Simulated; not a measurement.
# Y3Os: from a guess to a relaxed structure, part 2 of 3

Aim: relax a trial structure of Y3Os and see where it ends.

DFT PBE, scalar-relativistic, plane waves, PAW.

## 4. Spin check on a coarse mesh

The input, input.yaml:

```yaml
crystal:
  lattice:
    - [4.7242974138, 0.0, 0.0]
    - [0.0, 4.7242974138, 0.0]
    - [0.0, 0.0, 4.3641068153]
  atoms:
    - { symbol: "Y", position: [0.0, 0.0, 0.0] }
    - { symbol: "Y", position: [0.0, 0.5, 0.5] }
    - { symbol: "Y", position: [0.5, 0.0, 0.5] }
    - { symbol: Os, position: [0.5, 0.5, 0.0], spin: 1.0 }
basis:
  ecutwfc: 420
kpoints:
  mp_grid: { grid: [4, 4, 4] }
hamiltonian:
  xc: pbe
scf:
  occupations: { method: gaussian, width: 0.1 }
  lower_state_search: "off"
output:
  forces: true
  stress: true
  eigenvalues: true
  populations: true
magnetization:
  spin_polarized: true
```

Started as:

```
> dft run input.yaml --threads 1 --pin off --max-ram 2560MiB --backend cpu --events-out ev --progress --plain --runs-dir out
```

Output, shortened:

```text
[...]
SCF converged after 17 iterations
Magnetization: 0.0000 μB (24.5000 up, 24.5000 down)
Absolute magnetization: 0.0000 μB (∫|ρ↑−ρ↓|, with the PAW one-centre terms)
Spin contamination: 0.0000 ħ² per cell (⟨S²⟩ above its minimum at these occupations)
[...]
        0.054697       0.000000       0.000000
        0.000000       0.054697       0.000000
        0.000000       0.000000       0.634330
  P = ⅓ Tr σ = 0.2479 GPa (2.479 kbar)
--- Band table (eV; the first three rows and the last of 36) ---
[...]
--- Löwdin populations: 4 sites ---
  site symbol       q [e]    m [muB]
     0      Y     10.9252     0.0000
     1      Y     10.9098     0.0000
     2      Y     10.9098     0.0000
     3     Os     16.0077    -0.0000
  spilling = 0.005050 (of n_electrons = 49.000000)
```

It took 43 s on 1 thread of Intel Xeon at 2.50GHz (Skylake/Cascade Lake), shared host; peak memory 0.42 GiB.

By site:

| atom | Löwdin electrons |
| --- | --- |
| Y1 | 10.93 |
| Y2 | 10.91 |
| Y3 | 10.91 |
| Os4 | 16.01 |

The Löwdin counts miss 0.25 of the 49 electrons, which the atomic orbitals do not span, so they are no charges.

The same cell is solved with trial moments on Os. The largest site moment that stays is 0.00 μB and the cell's total 0.00 μB. The workflow keeps spin only above 0.25 μB on a site, so the next run goes without spin.

## 5. Relaxation on the finer mesh

The end of the coarse run is made exact in the group found at a tolerance of 0.06 Å and reduced to its primitive cell.

The input, input.yaml:

```yaml
crystal:
  lattice:
    - [4.7242974138, 0.0, 0.0]
    - [0.0, 4.7242974138, 0.0]
    - [0.0, 0.0, 4.3641068153]
  atoms:
    - { symbol: "Y", position: [0.0, 0.0, 0.0] }
    - { symbol: "Y", position: [0.0, 0.5, 0.5] }
    - { symbol: "Y", position: [0.5, 0.0, 0.5] }
    - { symbol: Os, position: [0.5, 0.5, 0.0] }
basis:
  ecutwfc: 420
kpoints:
  mp_grid: { grid: [10, 10, 10] }
hamiltonian:
  xc: pbe
scf:
  occupations: { method: gaussian, width: 0.1 }
output:
  forces: true
  stress: true
  eigenvalues: true
relax:
  adjacent_minimum: "off"
  f_tol: 0.01
  max_steps: 80
  cell: { stress_tol: 0.05 }
```

Started as:

```
> dft run input.yaml --threads 1 --pin off --max-ram 2560MiB --backend cpu --events-out ev --progress --plain --runs-dir out
```

Output:

```text
Warning: RAYON_NUM_THREADS=1 ignored (pool sized by the plan → 1); use --threads N
[... 9 set-up lines as earlier in the session ...]
Crystal: 4 atoms, lattice volume = 97.402 Å³
Basis set: ecut = 420 eV, 1895 PW (Γ), exchange–correlation on 64×64×60 points (8 copies of the dense FFT grid, shifted against one another)
Bands: 30, of which v1, the nominal top of the filled ones, is band 25 counted from 1 (24 counted from 0)
Symmetry: 16 space group operations
Space group: P4/mmm (ITA 123), of the structure as read, at distance tolerance 4.6e-5 Å
k-points: 126 of 1000
[... 8 set-up lines as earlier in the session ...]
SCF iter   1: F=—  HF=-22929.796346 eV  |F-HF|=—  |Δ(HF+E_count)|=         —  Δρ=6.14e-3  dr2=3.66e-2  ethr=1.77e-3  ⟨swp⟩=4.2  Hψ=13152  notcnv=0
preconditioner: auto → Kerker (q_TF=auto, 2.433 Å⁻¹)  [metal: Δε(μ)=0.009 eV  Ē_g=2.831 eV  σ=0.100 eV  W_gap=0.05  n_scr=26 (ndim 8)  ℏωp=15.5 eV  f_vac=0.000  D(μ)=4.81/eV (n_scr^D=40)]
SCF iter   2: F=—  HF=-22929.794479 eV  |F-HF|=—  |Δ(HF+E_count)|=   1.87e-3  Δρ=3.55e-3  dr2=1.21e-2  ethr=7.46e-5  ⟨swp⟩=1.5  Hψ=4891  notcnv=0
SCF iter   3: F=—  HF=-22929.792390 eV  |F-HF|=—  |Δ(HF+E_count)|=   2.09e-3  Δρ=5.40e-4  dr2=4.39e-4  ethr=2.47e-5  ⟨swp⟩=2.0  Hψ=4085  notcnv=0
SCF iter   4: F=—  HF=-22929.792301 eV  |F-HF|=—  |Δ(HF+E_count)|=   8.92e-5  Δρ=1.13e-4  dr2=1.10e-5  ethr=8.96e-7  ⟨swp⟩=2.0  Hψ=4618  notcnv=0
SCF iter   5: F=—  HF=-22929.792269 eV  |F-HF|=—  |Δ(HF+E_count)|=   3.13e-5  Δρ=1.77e-5  dr2=2.81e-7  ethr=2.24e-8  ⟨swp⟩=2.2  Hψ=5820  notcnv=0
SCF iter   6: F=-22929.792269 eV  HF=-22929.792269 eV  |F-HF|=4.40e-10  |Δ(HF+E_count)|=   4.79e-8  Δρ=2.92e-6  dr2=6.34e-9  ethr=2.04e-10  ⟨swp⟩=6.2  Hψ=13897  notcnv=0
SCF 1 converged in 6 iterations: F = -22929.792269 eV  dr2 = 6.34e-9
relax step   1: F+E_penalty+E_count = -22929.79226930 eV  Δ(F+E_penalty+E_count) = +0.000e0 eV  max|allowed force component| = 1.617e-29 eV/Å  Δτ_max = 0.0000 Å  P = +0.261 GPa  Ω = 97.402 Å³  (6 SCF iters, dr2 threshold 1.00e-7 eV, accepted)
Crystal: 4 atoms, lattice volume = 98.032 Å³
Basis set: ecut = 420 eV, 1927 PW (Γ), exchange–correlation on 64×64×60 points (8 copies of the dense FFT grid, shifted against one another)
[... 2 set-up lines as earlier in the session ...]
iter 1 solved again at ethr=8.07e-6 eV; its pass at ethr=3.10e-3 eV (dr2=3.95e-3 eV) is discarded
SCF iter   1: F=—  HF=-22929.792749 eV  |F-HF|=—  |Δ(HF+E_count)|=         —  Δρ=1.22e-3  dr2=4.33e-3  ethr=8.07e-6  ⟨swp⟩=1.0  Hψ=14871  notcnv=0
preconditioner: auto → Kerker (q_TF=auto, 2.431 Å⁻¹)  [metal: Δε(μ)=0.011 eV  Ē_g=2.829 eV  σ=0.100 eV  W_gap=0.06  n_scr=26 (ndim 8)  ℏωp=15.5 eV  f_vac=0.000  D(μ)=4.76/eV (n_scr^D=32)]
SCF iter   2: F=—  HF=-22929.792450 eV  |F-HF|=—  |Δ(HF+E_count)|=   2.98e-4  Δρ=4.99e-4  dr2=7.81e-4  ethr=8.07e-6  ⟨swp⟩=1.0  Hψ=3780  notcnv=0
SCF iter   3: F=—  HF=-22929.792386 eV  |F-HF|=—  |Δ(HF+E_count)|=   6.37e-5  Δρ=7.21e-5  dr2=6.94e-6  ethr=1.59e-6  ⟨swp⟩=1.8  Hψ=4060  notcnv=0
SCF iter   4: F=—  HF=-22929.792356 eV  |F-HF|=—  |Δ(HF+E_count)|=   3.00e-5  Δρ=1.80e-5  dr2=3.22e-7  ethr=1.42e-8  ⟨swp⟩=2.0  Hψ=6708  notcnv=0
iter 5 did not close the SCF: its close was put off for the readings that it lacked (scf_convergence_deferred on its scf_iter line)
SCF iter   5: F=-22929.792356 eV  HF=-22929.792356 eV  |F-HF|=6.25e-8  |Δ(HF+E_count)|=   1.10e-8  Δρ=6.59e-6  dr2=8.41e-8  ethr=6.57e-10  ⟨swp⟩=2.0  Hψ=6718  notcnv=0
SCF iter   6: F=-22929.792356 eV  HF=-22929.792356 eV  |F-HF|=3.23e-9  |Δ(HF+E_count)|=   5.66e-9  Δρ=1.58e-6  dr2=4.92e-9  ethr=1.72e-10  ⟨swp⟩=2.0  Hψ=10324  notcnv=0
SCF 2 converged in 6 iterations: F = -22929.792356 eV  dr2 = 4.92e-9
relax step   2: F+E_penalty+E_count = -22929.79235646 eV  Δ(F+E_penalty+E_count) = -8.715e-5 eV  max|allowed force component| = 2.761e-29 eV/Å  Δτ_max = 0.0000 Å  P = -0.202 GPa  Ω = 98.032 Å³  energy of the carried Pulay correction = -4.627e-5 eV  (6 SCF iters, dr2 threshold 2.00e-7 eV, accepted)
Crystal: 4 atoms, lattice volume = 97.763 Å³
iter 1 solved again at ethr=1.54e-6 eV; its pass at ethr=3.10e-3 eV (dr2=7.55e-4 eV) is discarded
SCF iter   1: F=—  HF=-22929.792654 eV  |F-HF|=—  |Δ(HF+E_count)|=         —  Δρ=5.31e-4  dr2=8.11e-4  ethr=1.54e-6  ⟨swp⟩=1.0  Hψ=14849  notcnv=0
preconditioner: auto → Kerker (q_TF=auto, 2.432 Å⁻¹)  [metal: Δε(μ)=0.006 eV  Ē_g=2.827 eV  σ=0.100 eV  W_gap=0.04  n_scr=26 (ndim 8)  ℏωp=15.5 eV  f_vac=0.000  D(μ)=4.78/eV (n_scr^D=40)]
SCF iter   2: F=—  HF=-22929.792596 eV  |F-HF|=—  |Δ(HF+E_count)|=   5.76e-5  Δρ=2.17e-4  dr2=1.46e-4  ethr=1.54e-6  ⟨swp⟩=1.0  Hψ=3780  notcnv=0
SCF iter   3: F=—  HF=-22929.792584 eV  |F-HF|=—  |Δ(HF+E_count)|=   1.26e-5  Δρ=3.09e-5  dr2=1.29e-6  ethr=2.97e-7  ⟨swp⟩=1.8  Hψ=4060  notcnv=0
SCF iter   4: F=—  HF=-22929.792560 eV  |F-HF|=—  |Δ(HF+E_count)|=   2.35e-5  Δρ=7.34e-6  dr2=5.14e-8  ethr=2.64e-9  ⟨swp⟩=2.3  Hψ=6703  notcnv=0
iter 5 did not close the SCF: its close was put off for the readings that it lacked (scf_convergence_deferred on its scf_iter line)
SCF iter   5: F=-22929.792560 eV  HF=-22929.792560 eV  |F-HF|=6.71e-9  |Δ(HF+E_count)|=  5.78e-10  Δρ=2.42e-6  dr2=1.10e-8  ethr=1.05e-10  ⟨swp⟩=2.1  Hψ=6627  notcnv=0
SCF iter   6: F=-22929.792560 eV  HF=-22929.792560 eV  |F-HF|=2.95e-10  |Δ(HF+E_count)|=  4.44e-10  Δρ=5.29e-7  dr2=5.17e-10  ethr=2.25e-11  ⟨swp⟩=1.8  Hψ=8669  notcnv=0
SCF 3 converged in 6 iterations: F = -22929.792560 eV  dr2 = 5.17e-10
relax step   3: F+E_penalty+E_count = -22929.79256024 eV  Δ(F+E_penalty+E_count) = -2.038e-4 eV  max|allowed force component| = 1.746e-28 eV/Å  Δτ_max = 0.0000 Å  P = -0.006 GPa  Ω = 97.763 Å³  energy of the carried Pulay correction = -2.665e-5 eV  (6 SCF iters, dr2 threshold 1.44e-7 eV, accepted)
Crystal: 4 atoms, lattice volume = 97.747 Å³
iter 1 solved again at ethr=2.03e-8 eV; its pass at ethr=3.10e-3 eV (dr2=9.95e-6 eV) is discarded
SCF iter   1: F=—  HF=-22929.792607 eV  |F-HF|=—  |Δ(HF+E_count)|=         —  Δρ=6.95e-5  dr2=6.56e-6  ethr=2.03e-8  ⟨swp⟩=2.2  Hψ=18400  notcnv=0
preconditioner: auto → Kerker (q_TF=auto, 2.432 Å⁻¹)  [metal: Δε(μ)=0.004 eV  Ē_g=2.830 eV  σ=0.100 eV  W_gap=0.02  n_scr=26 (ndim 8)  ℏωp=15.5 eV  f_vac=0.000  D(μ)=4.77/eV (n_scr^D=40)]
SCF iter   2: F=—  HF=-22929.792582 eV  |F-HF|=—  |Δ(HF+E_count)|=   2.48e-5  Δρ=3.28e-5  dr2=1.22e-6  ethr=1.34e-8  ⟨swp⟩=1.1  Hψ=3790  notcnv=0
SCF iter   3: F=—  HF=-22929.792580 eV  |F-HF|=—  |Δ(HF+E_count)|=   2.13e-6  Δρ=6.84e-6  dr2=6.90e-8  ethr=2.49e-9  ⟨swp⟩=1.1  Hψ=3802  notcnv=0
SCF iter   4: F=—  HF=-22929.792580 eV  |F-HF|=—  |Δ(HF+E_count)|=   1.21e-8  Δρ=1.75e-6  dr2=4.57e-9  ethr=1.41e-10  ⟨swp⟩=1.5  Hψ=4042  notcnv=0
SCF iter   5: F=—  HF=-22929.792580 eV  |F-HF|=—  |Δ(HF+E_count)|=  7.35e-10  Δρ=4.11e-7  dr2=1.44e-10  ethr=9.32e-12  ⟨swp⟩=2.0  Hψ=4709  notcnv=0
SCF iter   6: F=-22929.792580 eV  HF=-22929.792580 eV  |F-HF|=0.00e0  |Δ(HF+E_count)|=  7.28e-12  Δρ=9.61e-8  dr2=7.61e-12  ethr=1.00e-12  ⟨swp⟩=4.0  Hψ=11615  notcnv=0
SCF 4 converged in 6 iterations: F = -22929.792580 eV  dr2 = 7.61e-12
relax step   4: F+E_penalty+E_count = -22929.79257959 eV  Δ(F+E_penalty+E_count) = -1.935e-5 eV  max|allowed force component| = 1.696e-29 eV/Å  Δτ_max = 0.0000 Å  P = +0.005 GPa  Ω = 97.747 Å³  energy of the carried Pulay correction = -2.559e-5 eV  (6 SCF iters, accepted)
Crystal: 4 atoms, lattice volume = 97.668 Å³
Basis set: ecut = 420 eV, 1911 PW (Γ), exchange–correlation on 64×64×60 points (8 copies of the dense FFT grid, shifted against one another)
iter 1 solved again at ethr=1.37e-6 eV; its pass at ethr=3.10e-3 eV (dr2=6.71e-4 eV) is discarded
SCF iter   1: F=—  HF=-22929.792828 eV  |F-HF|=—  |Δ(HF+E_count)|=         —  Δρ=7.95e-4  dr2=5.52e-4  ethr=1.37e-6  ⟨swp⟩=2.2  Hψ=21825  notcnv=0
preconditioner: auto → Kerker (q_TF=auto, 2.432 Å⁻¹)  [metal: Δε(μ)=0.002 eV  Ē_g=2.829 eV  σ=0.100 eV  W_gap=0.01  n_scr=26 (ndim 8)  ℏωp=15.5 eV  f_vac=0.000  D(μ)=4.69/eV (n_scr^D=32)]
SCF iter   2: F=—  HF=-22929.792765 eV  |F-HF|=—  |Δ(HF+E_count)|=   6.27e-5  Δρ=4.18e-4  dr2=1.49e-4  ethr=1.13e-6  ⟨swp⟩=1.0  Hψ=3780  notcnv=0
SCF iter   3: F=—  HF=-22929.792743 eV  |F-HF|=—  |Δ(HF+E_count)|=   2.25e-5  Δρ=5.83e-5  dr2=4.28e-6  ethr=3.05e-7  ⟨swp⟩=1.9  Hψ=4439  notcnv=0
SCF iter   4: F=—  HF=-22929.792723 eV  |F-HF|=—  |Δ(HF+E_count)|=   1.92e-5  Δρ=1.23e-5  dr2=1.42e-7  ethr=8.74e-9  ⟨swp⟩=2.0  Hψ=4802  notcnv=0
SCF iter   5: F=—  HF=-22929.792723 eV  |F-HF|=—  |Δ(HF+E_count)|=   1.43e-9  Δρ=2.23e-6  dr2=4.61e-9  ethr=2.89e-10  ⟨swp⟩=2.5  Hψ=5814  notcnv=0
SCF iter   6: F=—  HF=-22929.792723 eV  |F-HF|=—  |Δ(HF+E_count)|=   1.08e-9  Δρ=4.53e-7  dr2=2.02e-10  ethr=9.41e-12  ⟨swp⟩=2.3  Hψ=5176  notcnv=0
SCF iter   7: F=-22929.792723 eV  HF=-22929.792723 eV  |F-HF|=0.00e0  |Δ(HF+E_count)|=  4.00e-11  Δρ=8.31e-8  dr2=7.18e-12  ethr=1.00e-12  ⟨swp⟩=4.0  Hψ=11620  notcnv=0
SCF 5 converged in 7 iterations: F = -22929.792723 eV  dr2 = 7.18e-12
relax step   5: F+E_penalty+E_count = -22929.79272343 eV  Δ(F+E_penalty+E_count) = -1.438e-4 eV  max|allowed force component| = 9.861e-30 eV/Å  Δτ_max = 0.0000 Å  P = +0.057 GPa  Ω = 97.668 Å³  energy of the carried Pulay correction = -2.128e-5 eV  (7 SCF iters, accepted)
Crystal: 4 atoms, lattice volume = 97.726 Å³
Basis set: ecut = 420 eV, 1903 PW (Γ), exchange–correlation on 64×64×60 points (8 copies of the dense FFT grid, shifted against one another)
iter 1 solved again at ethr=1.17e-7 eV; its pass at ethr=3.10e-3 eV (dr2=5.74e-5 eV) is discarded
SCF iter   1: F=—  HF=-22929.792757 eV  |F-HF|=—  |Δ(HF+E_count)|=         —  Δρ=1.66e-4  dr2=3.76e-5  ethr=1.17e-7  ⟨swp⟩=2.2  Hψ=18442  notcnv=0
preconditioner: auto → Kerker (q_TF=auto, 2.432 Å⁻¹)  [metal: Δε(μ)=0.006 eV  Ē_g=2.829 eV  σ=0.100 eV  W_gap=0.04  n_scr=26 (ndim 8)  ℏωp=15.5 eV  f_vac=0.000  D(μ)=4.68/eV (n_scr^D=32)]
SCF iter   2: F=—  HF=-22929.792737 eV  |F-HF|=—  |Δ(HF+E_count)|=   1.96e-5  Δρ=8.49e-5  dr2=8.21e-6  ethr=7.67e-8  ⟨swp⟩=1.0  Hψ=3782  notcnv=0
SCF iter   3: F=—  HF=-22929.792740 eV  |F-HF|=—  |Δ(HF+E_count)|=   2.47e-6  Δρ=1.43e-5  dr2=3.24e-7  ethr=1.67e-8  ⟨swp⟩=1.2  Hψ=3805  notcnv=0
SCF iter   4: F=—  HF=-22929.792740 eV  |F-HF|=—  |Δ(HF+E_count)|=   6.88e-8  Δρ=3.33e-6  dr2=1.66e-8  ethr=6.61e-10  ⟨swp⟩=1.7  Hψ=4008  notcnv=0
iter 5 did not close the SCF: its close was put off for the readings that it lacked (scf_convergence_deferred on its scf_iter line)
SCF iter   5: F=-22929.792740 eV  HF=-22929.792740 eV  |F-HF|=3.27e-10  |Δ(HF+E_count)|=   4.09e-9  Δρ=1.09e-6  dr2=1.03e-9  ethr=3.39e-11  ⟨swp⟩=2.0  Hψ=4927  notcnv=0
SCF iter   6: F=-22929.792740 eV  HF=-22929.792740 eV  |F-HF|=1.82e-11  |Δ(HF+E_count)|=  1.42e-10  Δρ=2.17e-7  dr2=5.36e-11  ethr=2.10e-12  ⟨swp⟩=1.6  Hψ=11170  notcnv=0
SCF 6 converged in 6 iterations: F = -22929.792740 eV  dr2 = 5.36e-11
relax step   6: F+E_penalty+E_count = -22929.79273960 eV  Δ(F+E_penalty+E_count) = -1.618e-5 eV  max|allowed force component| = 2.367e-30 eV/Å  Δτ_max = 0.0000 Å  P = +0.013 GPa  Ω = 97.726 Å³  energy of the carried Pulay correction = -2.580e-5 eV  (6 SCF iters, dr2 threshold 9.59e-9 eV, accepted)
Initial wavefunctions: pseudopotential atomic-orbital guess (no wavefunctions were taken with the density)
iter 1 solved again at ethr=1.07e-7 eV; its pass at ethr=3.10e-3 eV (dr2=5.22e-5 eV) is discarded
SCF iter   1: F=—  HF=-22929.792758 eV  |F-HF|=—  |Δ(HF+E_count)|=         —  Δρ=7.06e-5  dr2=1.17e-7  ethr=1.07e-7  ⟨swp⟩=3.0  Hψ=22701  notcnv=0
preconditioner: auto → Kerker (q_TF=auto, 2.432 Å⁻¹)  [metal: Δε(μ)=0.006 eV  Ē_g=2.829 eV  σ=0.100 eV  W_gap=0.03  n_scr=26 (ndim 8)  ℏωp=15.5 eV  f_vac=0.000  D(μ)=4.68/eV (n_scr^D=32)]
SCF iter   2: F=—  HF=-22929.792759 eV  |F-HF|=—  |Δ(HF+E_count)|=   1.22e-6  Δρ=3.58e-5  dr2=2.98e-8  ethr=2.39e-10  ⟨swp⟩=2.0  Hψ=6262  notcnv=0
SCF iter   3: F=—  HF=-22929.792764 eV  |F-HF|=—  |Δ(HF+E_count)|=   5.02e-6  Δρ=1.52e-6  dr2=6.59e-10  ethr=6.07e-11  ⟨swp⟩=1.0  Hψ=3781  notcnv=0
SCF iter   4: F=—  HF=-22929.792764 eV  |F-HF|=—  |Δ(HF+E_count)|=   7.55e-9  Δρ=2.73e-7  dr2=1.08e-10  ethr=1.34e-12  ⟨swp⟩=1.4  Hψ=3886  notcnv=0
iter 5 did not close the SCF: its close was put off for the readings that it lacked (scf_convergence_deferred on its scf_iter line)
SCF iter   5: F=-22929.792764 eV  HF=-22929.792764 eV  |F-HF|=7.28e-12  |Δ(HF+E_count)|=  1.09e-11  Δρ=3.35e-8  dr2=1.59e-12  ethr=1.00e-12  ⟨swp⟩=1.0  Hψ=3780  notcnv=0
SCF iter   6: F=-22929.792764 eV  HF=-22929.792764 eV  |F-HF|=1.09e-11  |Δ(HF+E_count)|=  3.64e-12  Δρ=1.20e-8  dr2=2.24e-13  ethr=1.00e-12  ⟨swp⟩=2.0  Hψ=11163  notcnv=0
SCF 7 converged in 6 iterations: F = -22929.792764 eV  dr2 = 2.24e-13
relax step   7: F+E_penalty+E_count = -22929.79276449 eV  Δ(F+E_penalty+E_count) = -2.489e-5 eV  max|allowed force component| = 5.128e-30 eV/Å  Δτ_max = 0.0000 Å  P = +0.013 GPa  Ω = 97.726 Å³  stress off target by 1.38e-2 GPa  SCF on the basis re-selected at this cell (its energy is not comparable with the rows above)  (6 SCF iters)
basis re-selected at this cell: Δ(F+E_penalty+E_count) = -2.489e-5 eV, ΔP = -0.000 GPa vs the last step (what re-selecting the basis moved, of the pressure what is left beyond the Pulay correction that the steps carried, after the strain that the cell walked since its last selection, with what the two solves' SCF thresholds leave and, on support functions, any second-order correction that the steps lacked; it is no measure of the basis error at this ecutwfc). This SCF's stress stands 1.38e-2 GPa from its target on what of the cell is left free (relax.cell.stress_tol is 5.00e-2 GPa) and its largest allowed force component is 5.13e-30 eV/Å (relax.f_tol is 1.00e-2 eV/Å): within both
SCF converged after 6 iterations
Free energy (F): -22929.792764 eV
Harris-Foulkes:  -22929.792764 eV  (|F-HF|=1.09e-11)
Internal energy: -22929.769364 eV  (E = F + TS)
E sigma→0 (E₀):  -22929.781064 eV
Entropy (-TS):   -0.023400 eV (-5.850 meV/atom)
Fermi energy:    13.165890 eV
--- Per-component energies (eV) ---
  E_band       = -477.853279
  E_kinetic    = 1482.525451
  E_local      = -2979.829546  (includes V_loc(G=0)·N_el)
  E_nonlocal   = 149.108478
  E_hartree    = 1061.103227
  E_xc         = -787.550626
  E_vxc        = -882.336718  (∫ρ·V_xc dr)
  E_paw        = -17487.931949  (= ΣΔE_a)
  E_vpaw       = -369.527338  (= ΣTr[D̂ρ^β])
  E_aug_tail   = -0.000059  (compensation charges beyond the density's cutoff)
  E_ewald      = -4367.194340
  E_smearing   = -0.023400  (= −TS)
  E_closure    = -0.000000  (closes the sum)
  Σ components = -22929.792764   (vs F -22929.792764, Δ=0.00e0)
--- Forces (eV/Å), atoms counted from 1 ---
  atom   1  Y      0.00000000     0.00000000     0.00000000
  atom   2  Y     -0.00000000     0.00000000     0.00000000
  atom   3  Y      0.00000000    -0.00000000     0.00000000
  atom   4  Os     0.00000000     0.00000000     0.00000000
  max |Σ_I F_I| component: 1.10e-29 eV/Å
--- Stress (GPa, compression-positive) ---
        0.013824       0.000000       0.000000
        0.000000       0.013824       0.000000
        0.000000       0.000000       0.010818
  P = ⅓ Tr σ = 0.0128 GPa (0.128 kbar)
--- Band table (eV; the first three rows and the last of 126) ---
  k-point 0: bands = ["-71.8314", "-31.2446", "-31.2441", "-31.2441", "-29.3132", "-29.0546", "-29.0261", "-9.7328", "-9.7328", "-9.7089", "-9.0441", "-9.0403", "-9.0403", "-8.8193", "-8.8045", "-8.8045", "7.4625", "10.1164", "10.3103", "10.3139", "10.8054", "11.0437", "11.0437", "13.7889", "13.7889", "14.3693", "15.0854", "15.6548", "15.6548", "15.8370"]
  k-point 1: bands = ["-71.8314", "-31.2451", "-31.2440", "-31.2440", "-29.3082", "-29.0593", "-29.0259", "-9.7152", "-9.7152", "-9.6946", "-9.0495", "-9.0495", "-9.0494", "-8.8473", "-8.8158", "-8.8158", "7.5816", "10.2241", "10.3770", "10.3982", "10.8559", "11.0994", "11.0994", "13.8187", "13.8187", "14.2735", "15.1237", "15.4304", "15.4304", "15.6255"]
  k-point 2: bands = ["-71.8314", "-31.2461", "-31.2440", "-31.2440", "-29.2938", "-29.0724", "-29.0255", "-9.6640", "-9.6640", "-9.6519", "-9.0809", "-9.0809", "-9.0630", "-8.9259", "-8.8430", "-8.8430", "7.9268", "10.4581", "10.6133", "10.6402", "11.0018", "11.2624", "11.2624", "13.8633", "13.8633", "14.0070", "14.9363", "14.9850", "14.9850", "15.2406"]
  k-point 125: bands = ["-71.8314", "-31.2466", "-31.2444", "-31.2444", "-29.2420", "-29.0728", "-29.0728", "-10.1051", "-9.6604", "-9.6604", "-9.3701", "-8.9446", "-8.8471", "-8.7713", "-8.7713", "-8.7647", "9.3736", "10.3867", "10.3968", "10.3968", "12.1846", "12.6906", "13.1846", "13.1846", "14.0831", "14.2463", "14.2845", "14.2845", "14.3418", "14.7767"]
--- Relaxed structure (6 steps of the walk, 6 accepted, 1 SCFs on fresh bases) ---
  F+E_penalty+E_count = -22929.79276449 eV   max|allowed force component| = 5.128e-30 eV/Å   (the final SCF, on the basis selected at the relaxed cell)
  cell:  # Å, volume = 97.7257 Å³
    - [4.753391825042153, 1.43370272848564e-33, 0.0]
    - [1.43370272848564e-33, 4.753391825042153, 0.0]
    - [0.0, 0.0, 4.325153961064136]
  atoms:
    - { symbol: Y, position: [4.292125532243827e-37, 1.9159053100450707e-37, 0.0] }
    - { symbol: Y, position: [-9.330707678789067e-38, 0.5, 0.5] }
    - { symbol: Y, position: [0.5, -3.732283071513916e-38, 0.5] }
    - { symbol: Os, position: [0.5, 0.5, 0.0] }
```

Run time: 5.5 min. Hardware: 1 thread of Intel Xeon at 2.50GHz (Skylake/Cascade Lake), shared host; peak memory 0.58 GiB.

Relaxation path:

| step | energy from step 1 (eV/cell) | largest force component (eV/Å) | pressure (GPa) | volume (Å³) |
| --- | --- | --- | --- | --- |
| 1 | 0.0000 | 0.0000 | 0.26 | 97.40 |
| 2 | -0.0001 | 0.0000 | -0.20 | 98.03 |
| 3 | -0.0003 | 0.0000 | -0.01 | 97.76 |
| 4 | -0.0003 | 0.0000 | 0.00 | 97.75 |
| 5 | -0.0005 | 0.0000 | 0.06 | 97.67 |
| 6 | -0.0005 | 0.0000 | 0.01 | 97.73 |
| 7 | -0.0005 | 0.0000 | 0.01 | 97.73 |

Step 1 is the start. Step 7 repeats the geometry before it on a plane-wave basis chosen anew for that cell, so its energy need not be comparable with the rows above.

|  | before | after | change |
| --- | --- | --- | --- |
| a (Å) | 4.724 | 4.753 | +0.6 % |
| b (Å) | 4.724 | 4.753 | +0.6 % |
| c (Å) | 4.364 | 4.325 | -0.9 % |
| volume (Å³/atom) | 24.35 | 24.43 | +0.3 % |
| shortest distance (Å) | 3.216 | 3.213 | -0.1 % |
| space group (0.01 Å) | P4/mmm | P4/mmm | same |

Forces and stress were held to the start's 16 operations: a distortion of lower symmetry was not tested.

[end of part 2 of 3]
